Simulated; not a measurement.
# CoSi2: relaxing cell and atoms

The task, for CoSi2: 4 runs in a chain (relaxing cell and atoms).

Method: DFT PBEsol, scalar-relativistic, plane waves, PAW.

**1. The starting structure**

Symmetry: Fm-3m, No. 225, cubic system. Conventional cell: a = 5.365 Å, b = 5.365 Å, c = 5.365 Å, α = 90.00°, β = 90.00°, γ = 90.00°. Co (site symmetry m-3m) has 8 Si at 2.32 Å as nearest neighbours. Si (site symmetry -43m) has 4 Co at 2.32 Å as nearest neighbours.

Structure file:

```xyz
12
Lattice="5.3650 0.0000 0.0000 0.0000 5.3650 0.0000 0.0000 0.0000 5.3650" Properties=species:S:1:pos:R:3 pbc="T T T"
Co    0.0000    0.0000    0.0000
Co    0.0000    2.6825    2.6825
Co    2.6825    0.0000    2.6825
Co    2.6825    2.6825    0.0000
Si    1.3413    1.3413    1.3413
Si    4.0237    4.0237    4.0237
Si    1.3413    4.0237    4.0237
Si    4.0237    1.3413    1.3413
Si    4.0237    1.3413    4.0237
Si    1.3413    4.0237    1.3413
Si    4.0237    4.0237    1.3413
Si    1.3413    1.3413    4.0237
```

**2. Relaxing cell and atoms: CoSi2, no spin**

The input, input.yaml:

```yaml
crystal:
  lattice:
    - [5.365, 0.0, 0.0]
    - [0.0, 5.365, 0.0]
    - [0.0, 0.0, 5.365]
  atoms:
    - { symbol: Co, position: [0.0, 0.0, 0.0] }
    - { symbol: Co, position: [0.0, 0.5, 0.5] }
    - { symbol: Co, position: [0.5, 0.0, 0.5] }
    - { symbol: Co, position: [0.5, 0.5, 0.0] }
    - { symbol: Si, position: [0.25, 0.25, 0.25] }
    - { symbol: Si, position: [0.75, 0.75, 0.75] }
    - { symbol: Si, position: [0.25, 0.75, 0.75] }
    - { symbol: Si, position: [0.75, 0.25, 0.25] }
    - { symbol: Si, position: [0.75, 0.25, 0.75] }
    - { symbol: Si, position: [0.25, 0.75, 0.25] }
    - { symbol: Si, position: [0.75, 0.75, 0.25] }
    - { symbol: Si, position: [0.25, 0.25, 0.75] }
scf:
  occupations: { method: methfessel_paxton, width: 0.1 }
output:
  forces: true
  stress: true
  eigenvalues: true
  write_density: true
  write_potential: true
  elf: true
  volumetric_format: npy
kpoints:
  mp_grid: { grid: [10, 10, 10] }
hamiltonian:
  xc: pbesol
relax:
  f_tol: 0.005
  adjacent_minimum: "off"
  cell: { stress_tol: 0.03, fix: [shape] }
```

Launch:

```console
> dft run input.yaml --threads 4 --pin off --max-ram 10240MiB --backend cpu --events-out ev --progress --plain --runs-dir out
```

The log of the run:

```text
Warning: RAYON_NUM_THREADS=4 ignored (pool sized by the plan → 4); use --threads N
Engine: dft, x86_64-unknown-linux-gnu
Pseudopotentials: kind: paw
Pseudopotential: Co, paw, valence charge 17, recommended cutoff 420 eV (normal), Co.paw
Pseudopotential: Si, paw, valence charge 4, recommended cutoff 420 eV (normal), Si.paw
Functional definition: PBEsol
  exchange = pbesol_x
  correlation = pbesol_c
Crystal: 12 atoms, lattice volume = 154.422 Å³
Basis set: ecut = 420 eV, 2969 PW (Γ), exchange–correlation on 72×72×72 points (8 copies of the dense FFT grid, shifted against one another)
Bands: 62, of which v1, the nominal top of the filled ones, is band 50 counted from 1 (49 counted from 0)
Symmetry: 192 space group operations
Space group: Fm-3m (ITA 225), of the structure as read, at distance tolerance 5.4e-5 Å
k-points: 56 of 1000
Non-local potential: Co, projectors of the file, l = 0: 3, l = 1: 2, l = 2: 3, l = 3: 1
Non-local potential: Si, projectors of the file, l = 0: 2, l = 1: 2, l = 2: 2
PAW form: soft (Blöchl's): semilocal exchange-correlation on the pseudo side does not see the compensation charge
PAW frozen core: Co, regenerated for the run's functional, and the local potential with it (the file was generated under x = pbe(κ = 0.804, μ = 0.2195149727645171), c = pbe(β = 0.06672455060314922))
PAW frozen core: Si, regenerated for the run's functional, and the local potential with it (the file was generated under x = pbe(κ = 0.804, μ = 0.2195149727645171), c = pbe(β = 0.06672455060314922))
PAW one-centre angular grid: Co, 590 points (default); XC on 64 Gauss nodes
PAW one-centre angular grid: Si, 110 points (default); XC on 64 Gauss nodes
Initial density: superposition of atomic densities (neutral atoms: chi_scale 0, normalization atom), corrected by the library's trained network
Initial wavefunctions: pseudopotential atomic-orbital guess
Functional: x = pbesol(κ = 0.804, μ = 0.12345679012345678), c = pbesol(β = 0.046)
SCF iter   1: F=—  HF=-25350.833352 eV  |F-HF|=—  |Δ(HF+E_count)|=         —  Δρ=1.62e-2  dr2=2.79e-1  ethr=1.77e-3  ⟨swp⟩=7.0  Hψ=14210  notcnv=0  defer=30
preconditioner: auto → Kerker (q_TF=auto, 2.538 Å⁻¹)  [metal: Δε(μ)=0.034 eV  Ē_g=6.973 eV  σ=0.100 eV  W_gap=0.27  n_scr=32 (ndim 8)  ℏωp=24.6 eV  f_vac=0.003  D(μ)=4.44/eV (n_scr^D=26)]
SCF iter   2: F=—  HF=-25350.806709 eV  |F-HF|=—  |Δ(HF+E_count)|=   2.66e-2  S|Δr|=    0.00e0  Δρ=5.55e-3  dr2=4.41e-2  ethr=2.79e-4  ⟨swp⟩=2.0  Hψ=4339  notcnv=0  defer=272
SCF iter   3: F=—  HF=-25350.803740 eV  |F-HF|=—  |Δ(HF+E_count)|=   2.97e-3  S|Δr|=    0.00e0  Δρ=1.16e-3  dr2=2.73e-3  ethr=4.41e-5  ⟨swp⟩=2.1  Hψ=3987  notcnv=0  defer=272
SCF iter   4: F=—  HF=-25350.804017 eV  |F-HF|=—  |Δ(HF+E_count)|=   2.77e-4  S|Δr|=    0.00e0  Δρ=5.02e-4  dr2=6.07e-4  ethr=2.73e-6  ⟨swp⟩=2.0  Hψ=4635  notcnv=0  defer=272
SCF iter   5: F=—  HF=-25350.804076 eV  |F-HF|=—  |Δ(HF+E_count)|=   5.89e-5  S|Δr|=    0.00e0  Δρ=3.18e-4  dr2=1.15e-4  ethr=6.07e-7  ⟨swp⟩=2.0  Hψ=5024  notcnv=0  defer=272
SCF iter   6: F=—  HF=-25350.804067 eV  |F-HF|=—  |Δ(HF+E_count)|=   8.75e-6  S|Δr|=    0.00e0  Δρ=1.18e-4  dr2=1.38e-5  ethr=1.15e-7  ⟨swp⟩=2.0  Hψ=4429  notcnv=0  defer=272
SCF iter   7: F=—  HF=-25350.804168 eV  |F-HF|=—  |Δ(HF+E_count)|=   1.01e-4  S|Δr|=    0.00e0  Δρ=5.66e-5  dr2=2.88e-6  ethr=1.38e-8  ⟨swp⟩=1.0  Hψ=3174  notcnv=0  defer=272
SCF iter   8: F=-25350.804168 eV  HF=-25350.804168 eV  |F-HF|=2.97e-9  |Δ(HF+E_count)|=   1.53e-7  S|Δr|=    0.00e0  Δρ=2.51e-6  dr2=6.19e-9  ethr=1.00e-10  ⟨swp⟩=14.4  Hψ=25480  notcnv=0
SCF 1 converged in 8 iterations: F = -25350.804168 eV  dr2 = 6.19e-9
relax step   1: F+E_penalty+E_count = -25350.80416794 eV  Δ(F+E_penalty+E_count) = +0.000e0 eV  max|allowed force component| = 4.385e-18 eV/Å  Δτ_max = 0.0000 Å  P = -5.416 GPa  Ω = 154.422 Å³  fix = [alpha, beta, gamma, b/a, c/a]  (8 SCF iters, dr2 threshold 1.00e-7 eV, accepted)
[... 13 lines left out ...]
relax step   2: F+E_penalty+E_count = -25350.87168309 eV  Δ(F+E_penalty+E_count) = -6.752e-2 eV  max|allowed force component| = 1.320e-17 eV/Å  Δτ_max = 0.0000 Å  P = -2.200 GPa  Ω = 151.658 Å³  energy of the carried Pulay correction = +1.370e-3 eV  fix = [alpha, beta, gamma, b/a, c/a]  (6 SCF iters, dr2 threshold 1.20e-6 eV, accepted)
[... 10 lines left out ...]
relax step   3: F+E_penalty+E_count = -25350.88466145 eV  Δ(F+E_penalty+E_count) = -1.298e-2 eV  max|allowed force component| = 1.966e-17 eV/Å  Δτ_max = 0.0000 Å  P = +0.118 GPa  Ω = 149.824 Å³  energy of the carried Pulay correction = +2.293e-3 eV  fix = [alpha, beta, gamma, b/a, c/a]  (6 SCF iters, dr2 threshold 1.20e-6 eV, accepted)
[... 9 lines left out ...]
relax step   4: F+E_penalty+E_count = -25350.88464971 eV  Δ(F+E_penalty+E_count) = +1.174e-5 eV  max|allowed force component| = 1.764e-17 eV/Å  Δτ_max = 0.0000 Å  P = +0.001 GPa  Ω = 149.915 Å³  energy of the carried Pulay correction = +2.247e-3 eV  fix = [alpha, beta, gamma, b/a, c/a]  (5 SCF iters, dr2 threshold 3.50e-8 eV, accepted)
[... 11 lines left out ...]
relax step   5: F+E_penalty+E_count = -25350.88275961 eV  Δ(F+E_penalty+E_count) = +1.890e-3 eV  max|allowed force component| = 1.913e-17 eV/Å  Δτ_max = 0.0000 Å  P = -0.023 GPa  Ω = 149.915 Å³  fix = [alpha, beta, gamma, b/a, c/a]  stress off target by 2.28e-2 GPa on what of the cell is left free  SCF on the basis re-selected at this cell (its energy is not comparable with the rows above)  (6 SCF iters)
basis re-selected at this cell: Δ(F+E_penalty+E_count) = +1.890e-3 eV, ΔP = -0.024 GPa vs the last step (what re-selecting the basis moved, of the pressure what is left beyond the Pulay correction that the steps carried, after the strain that the cell walked since its last selection, with what the two solves' SCF thresholds leave and, on support functions, any second-order correction that the steps lacked; it is no measure of the basis error at this ecutwfc). This SCF's stress stands 2.28e-2 GPa from its target on what of the cell is left free (relax.cell.stress_tol is 3.00e-2 GPa) and its largest allowed force component is 1.91e-17 eV/Å (relax.f_tol is 5.00e-3 eV/Å): within both
SCF converged after 6 iterations
Stability not checked: this state was not tested for a lower state beside it, because cold or Methfessel-Paxton smearing, or corrected tetrahedra, fill the levels in a way that the test cannot read (fill_not_monotonic; see scf.lower_state_search)
Free energy (F): -25350.882760 eV
Harris-Foulkes:  -25350.882760 eV  (|F-HF|=3.64e-12)
Internal energy: -25350.882565 eV  (E = F + TS)
E sigma→0 (E₀):  -25350.882711 eV
Entropy (-TS):   -0.000194 eV (-0.016 meV/atom)
Fermi energy:    13.167938 eV
--- Per-component energies (eV) ---
  E_band       = -1107.585384
  E_kinetic    = 2199.016865
  E_local      = -16278.073892  (includes V_loc(G=0)·N_el)
  E_nonlocal   = 2015.065922
  E_hartree    = 7081.333509
  E_xc         = -1091.453048
  E_vxc        = -1223.725963  (∫ρ·V_xc dr)
  E_paw        = -9927.519534  (= ΣΔE_a)
  E_vpaw       = -1982.536152  (= ΣTr[D̂ρ^β])
  E_aug_tail   = 0.000296  (compensation charges beyond the density's cutoff)
  E_ewald      = -9350.258847
  E_core_change = 1.006162  (= ΣΔE_core)
  E_smearing   = -0.000194  (= −TS)
  E_closure    = 0.000000  (closes the sum)
  Σ components = -25350.882760   (vs F -25350.882760, Δ=0.00e0)
--- Forces (eV/Å), atoms counted from 1 ---
  atom   1  Co    -0.00000000    -0.00000000     0.00000000
  atom   2  Co     0.00000000    -0.00000000     0.00000000
  atom   3  Co    -0.00000000     0.00000000    -0.00000000
  atom   4  Co     0.00000000     0.00000000     0.00000000
  atom   5  Si     0.00000000     0.00000000    -0.00000000
  atom   6  Si    -0.00000000    -0.00000000     0.00000000
  atom   7  Si     0.00000000     0.00000000    -0.00000000
  atom   8  Si    -0.00000000    -0.00000000     0.00000000
  atom   9  Si     0.00000000     0.00000000    -0.00000000
  atom  10  Si    -0.00000000    -0.00000000     0.00000000
  atom  11  Si     0.00000000     0.00000000    -0.00000000
  atom  12  Si    -0.00000000    -0.00000000     0.00000000
  max |Σ_I F_I| component: 6.94e-18 eV/Å
--- Stress (GPa, compression-positive) ---
       -0.022795      -0.000000       0.000000
       -0.000000      -0.022795       0.000000
        0.000000       0.000000      -0.022795
  P = ⅓ Tr σ = -0.0228 GPa (-0.228 kbar)
--- Band table (eV; the first three rows and the last of 56) ---
  k-point 0: bands = ["-81.3071", "-81.3071", "-81.3071", "-81.3071", "-44.7700", "-44.7700", "-44.7700", "-44.7682", "-44.7682", "-44.7682", "-44.7682", "-44.7682", "-44.7682", "-44.7672", "-44.7672", "-44.7672", "-0.1422", "4.0531", "4.0531", "4.0531", "5.8087", "5.8087", "5.8087", "6.6773", "6.6773", "6.6773", "8.9807", "8.9807", "8.9807", "9.4509", "9.4509", "9.4509", "9.4509", "9.4509", "9.4509", "11.1435", "11.1435", "11.1435", "11.1435", "11.1435", "11.1435", "11.1746", "11.1746", "11.1746", "11.1955", "11.1955", "11.8023", "11.8023", "11.8023", "14.2004", "14.8877", "14.8877", "14.8877", "16.0804", "16.0804", "16.0804", "16.5950", "16.5950", "16.5950", "16.7282", "16.7282", "16.7282"]
[... 3 lines left out ...]
--- Relaxed structure (4 steps of the walk, 4 accepted, 1 SCFs on fresh bases) ---
  F+E_penalty+E_count = -25350.88275961 eV   max|allowed force component| = 1.913e-17 eV/Å   (the final SCF, on the basis selected at the relaxed cell)
  cell:  # Å, volume = 149.9148 Å³
    - [5.312286455871417, -4.384078214810068e-99, -1.5700184212666574e-97]
    - [-4.384078214810068e-99, 5.312286455871417, -1.3813036918470081e-99]
    - [-1.5700184212666574e-97, -1.3813036918470081e-99, 5.312286455871417]
  atoms:
    - { symbol: Co, position: [-1.3806781861251848e-34, 6.584740302937968e-35, 1.1938047720423806e-35] }
    - { symbol: Co, position: [-2.4139154448982856e-34, 0.49999999999999994, 0.49999999999999994] }
    - { symbol: Co, position: [0.49999999999999994, 1.649855072076761e-36, 0.49999999999999994] }
    - { symbol: Co, position: [0.49999999999999994, 0.49999999999999994, 8.595977419483896e-36] }
    - { symbol: Si, position: [0.24999999999999997, 0.24999999999999997, 0.24999999999999997] }
    - { symbol: Si, position: [0.7499999999999998, 0.7499999999999998, 0.7499999999999998] }
    - { symbol: Si, position: [0.24999999999999997, 0.7499999999999998, 0.7499999999999998] }
    - { symbol: Si, position: [0.7499999999999998, 0.24999999999999997, 0.24999999999999997] }
    - { symbol: Si, position: [0.7499999999999998, 0.24999999999999997, 0.7499999999999998] }
    - { symbol: Si, position: [0.24999999999999997, 0.7499999999999998, 0.24999999999999997] }
    - { symbol: Si, position: [0.7499999999999998, 0.7499999999999998, 0.24999999999999997] }
    - { symbol: Si, position: [0.24999999999999997, 0.24999999999999997, 0.7499999999999998] }
```

Run time: 32 s. Hardware: 4 threads of Intel Xeon Platinum 8488C (Sapphire Rapids), shared host; peak memory 0.9 GiB.

Relaxation path:

```
step  E - E(step 1) (eV/cell)  largest force component (eV/Å)  pressure (GPa)  volume (Å³)
   1                   0.0000                          0.0000           -5.42       154.42
   2                  -0.0675                          0.0000           -2.20       151.66
   3                  -0.0805                          0.0000            0.12       149.82
   4                  -0.0805                          0.0000            0.00       149.91
   5                  -0.0786                          0.0000           -0.02       149.91
```

Step 1 is the start. Step 5 repeats the geometry before it on a plane-wave basis chosen anew for that cell, so its energy need not be comparable with the rows above.

|  | before | after | change |
| --- | --- | --- | --- |
| a (Å) | 5.365 | 5.312 | -1.0 % |
| b (Å) | 5.365 | 5.312 | -1.0 % |
| c (Å) | 5.365 | 5.312 | -1.0 % |
| volume (Å³/atom) | 12.87 | 12.49 | -2.9 % |
| shortest distance (Å) | 2.323 | 2.300 | -1.0 % |
| space group (0.01 Å) | Fm-3m | Fm-3m | same |

The run keeps the 192 symmetry operations of the start, so it could not have lowered the symmetry.

Density in a lattice plane of the grid's cell (edges 5.31 and 5.31 Å, at 0.250 of the third edge), which holds Si.

Values in e/Å³, 12 rows by 12 columns:
```
0.25 0.29 0.37 0.40 0.37 0.29 0.25 0.29 0.37 0.40 0.37 0.29
0.31 0.37 0.35 0.24 0.35 0.37 0.31 0.37 0.35 0.24 0.35 0.37
0.35 0.40 0.24 0.07 0.24 0.40 0.35 0.40 0.24 0.07 0.24 0.40
0.31 0.37 0.35 0.24 0.36 0.37 0.31 0.37 0.36 0.24 0.35 0.37
0.25 0.29 0.37 0.40 0.37 0.29 0.25 0.29 0.37 0.40 0.37 0.29
0.24 0.25 0.31 0.35 0.31 0.25 0.23 0.25 0.31 0.35 0.31 0.25
0.25 0.29 0.37 0.40 0.37 0.29 0.25 0.29 0.37 0.40 0.37 0.29
0.31 0.37 0.35 0.24 0.36 0.37 0.31 0.37 0.36 0.24 0.35 0.37
0.35 0.40 0.24 0.07 0.24 0.40 0.35 0.40 0.24 0.07 0.24 0.40
0.31 0.37 0.35 0.24 0.35 0.37 0.31 0.37 0.35 0.24 0.35 0.37
0.25 0.29 0.37 0.40 0.37 0.29 0.25 0.29 0.37 0.40 0.37 0.29
0.23 0.25 0.31 0.35 0.31 0.25 0.24 0.25 0.31 0.35 0.31 0.25
```
Columns run along the first of these edges and rows up along the second, over one cell in 12 and 12 even steps from the bottom left corner. Atoms in the plane (fractional): Si at (0.25, 0.25), Si at (0.75, 0.25), Si at (0.75, 0.75), Si at (0.25, 0.75).

ELF in the same plane.

Ten even steps from '0' (0.22) to '9' (0.68):
```
224689998642224689998642
457898889875457898889875
678863236897779863236887
899620002799899720002699
999511300699999600311599
899620001699899610002699
678863236887678863236887
457898889875457898889875
224689998642224689998642
113579997531113579997531
224689998642224689998642
457898889875457898889875
678863236887678863236887
899620001699899610002699
999511300699999600311599
899620002799899720002699
678863236897779863236887
457898889875457898889875
224689998642224689998642
113578987531113578987531
```
Columns run along the first of these edges and rows up along the second, over one cell in 24 and 20 even steps from the bottom left corner. Atoms in the plane (fractional): Si at (0.25, 0.25), Si at (0.75, 0.25), Si at (0.75, 0.75), Si at (0.25, 0.75).

Both are smooth fields of the valence electrons: close to the nuclei they are not physical.

Maxima of ELF outside the ion cores: 0.74 on the Si–Co line, 0.8 Å from Si.

[end of part 1 of 4]
